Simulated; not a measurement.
A first try at a single point from an input written key by key of C2H4O2Si, SMILES C#C[SiH](O)O, using the program through its Python package.

The script, `deck.py`:
```python
"""Run C2H4O2Si from an input written out key by key."""

import dft

deck = {
    "crystal": {
        "periodic": [False, False, False],
        "atoms": [
            {"symbol": "C", "position_ang": [2.2836, -0.6579, 0.0779]},
            {"symbol": "C", "position_ang": [1.1264, -0.3529, 0.1805]},
            {"symbol": "Si", "position_ang": [-0.6738, 0.1252, 0.3337]},
            {"symbol": "O", "position_ang": [-1.5254, -0.3445, -1.0073]},
            {"symbol": "O", "position_ang": [-0.8786, 1.7582, 0.4923]},
            {"symbol": "H", "position_ang": [3.3121, -0.9238, -0.01]},
            {"symbol": "H", "position_ang": [-1.2746, -0.5494, 1.5013]},
            {"symbol": "H", "position_ang": [-1.4585, -1.2884, -1.2175]},
            {"symbol": "H", "position_ang": [-0.9111, 2.2335, -0.3511]},
        ],
    },
    "basis": {"gaussian": {"orbitals": "def2-SVP"}},
    "hamiltonian": {"xc": "r2scan"},
    "method": 1,
}
session = dft.Session.from_dict(deck)
r = session.plan(threads=1).execute().report

for key in ("converged", "free_energy_ev", "reference_energy_ev", "n_frozen", "n_occupied", "n_virtual"):
    print(f"{key:22s} {r[key]}")
symbols = ["C", "C", "Si", "O", "O", "H", "H", "H", "H"]
state = r["mean_field"]["state"]
print(f"mean field: {state['energy']['hartree']:.7f} Ha, <S^2> = {abs(state['spin_squared']):.4f}, stability: {state.get('stability', {}).get('kind')}")
```

`python deck.py` gives:
```text
Traceback (most recent call last):
  File "deck.py", line 24, in <module>
    session = dft.Session.from_dict(deck)
dft.RefusalError: method: unknown field `method`, expected one of crystal, accuracy, basis, kpoints, hamiltonian, magnetization, projection, total_charge, correlation, batch, efield, external_charges, scf, relax, neb, saddle, md, ramp, phonons, dielectric, real_time, elastic, magnetic_configurations, gw, evaluate, workflow, output, checkpoint, execution
```

Find the fault and give the corrected script.

The fault: unknown key. The change:

```diff
--- before
+++ after
@@ -21,3 +21,2 @@
     "hamiltonian": {"xc": "r2scan"},
-    "method": 1,
 }
```

The mended script runs so:

Output of `python deck.py`:
```text
converged              True
free_energy_ev         -14100.002552014497
reference_energy_ev    -14100.002552014497
n_frozen               0
n_occupied             [23, 23]
n_virtual              [71, 71]
mean field: -518.1655365 Ha, <S^2> = 0.0000, stability: minimum
```

What to keep in mind:
- Total energies depend on the basis set; only differences at equal settings carry meaning.
- The geometry is a force-field or estimated start, not a minimum of this method, and the basis set is short of its limit.
- Timing: 4.5 s on 1 thread of Arm Neoverse V1, on a shared host, peak memory 0.18 GiB.

(Lines on the test bed's own set-up are left out of the output.)
